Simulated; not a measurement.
# NaHoTe2 (NaFeO2 type): from the first guess to the electronic structure

Program: an electronic-structure code. Level of theory: DFT PBEsol, scalar-relativistic, plane waves, PAW. These are calculated values, not measurements.

## (1) The structure to begin with

It takes space group R-3m (No. 166, trigonal). Conventional cell: a = 4.382 Å, b = 4.382 Å, c = 23.864 Å, α = 90.00°, β = 90.00°, γ = 120.00°. Around Na (site symmetry -3m) lie 6 Te at 3.48 Å. Ho (site symmetry -3m) is surrounded by 6 Te at 2.99 Å. Te (site symmetry 3m) is surrounded by 3 Ho at 2.99 Å and 3 Na at 3.48 Å.

Structure file:

```cif
data_structure
_symmetry_space_group_name_H-M 'P 1'
_symmetry_Int_Tables_number 1
_cell_length_a 8.3475
_cell_length_b 8.3475
_cell_length_c 8.3475
_cell_angle_alpha 30.436
_cell_angle_beta 30.436
_cell_angle_gamma 30.436
_cell_volume 132.30
loop_
_atom_site_label
_atom_site_type_symbol
_atom_site_fract_x
_atom_site_fract_y
_atom_site_fract_z
_atom_site_occupancy
Na1 Na 0.50000 0.50000 0.50000 1
Ho1 Ho 0.00000 0.00000 0.00000 1
Te1 Te 0.26670 0.26670 0.26670 1
Te2 Te 0.73330 0.73330 0.73330 1
```

Starting moments: Ho 4.00 μB.

## (2) Full relaxation

The input, input.yaml:

```yaml
crystal:
  lattice:
    - [2.1911763875, 1.2650762771, 7.9548064346]
    - [-2.1911763875, 1.2650762771, 7.9548064346]
    - [0.0, -2.5301525543, 7.9548064346]
  atoms:
    - { symbol: Na, position: [0.5, 0.5, 0.5] }
    - { symbol: Ho, position: [0.0, 0.0, 0.0], spin: 4.0 }
    - { symbol: Te, position: [0.2667, 0.2667, 0.2667] }
    - { symbol: Te, position: [0.7333, 0.7333, 0.7333] }
basis:
  ecutwfc: 420
  ecutrho_ratio: 4
kpoints:
  mp_grid: { grid: [8, 8, 8] }
hamiltonian:
  xc: pbesol
scf:
  occupations: { method: gaussian, width: 0.05 }
output:
  forces: true
  stress: true
  eigenvalues: true
  populations: true
magnetization:
  spin_polarized: true
relax:
  f_tol: 0.01
  max_steps: 60
  cell: { stress_tol: 0.04 }
```

Q: Estimate wall time and peak memory on 4 threads of an Arm CPU, shared host.

About 3.8 min, with a peak of 1.1 GiB.
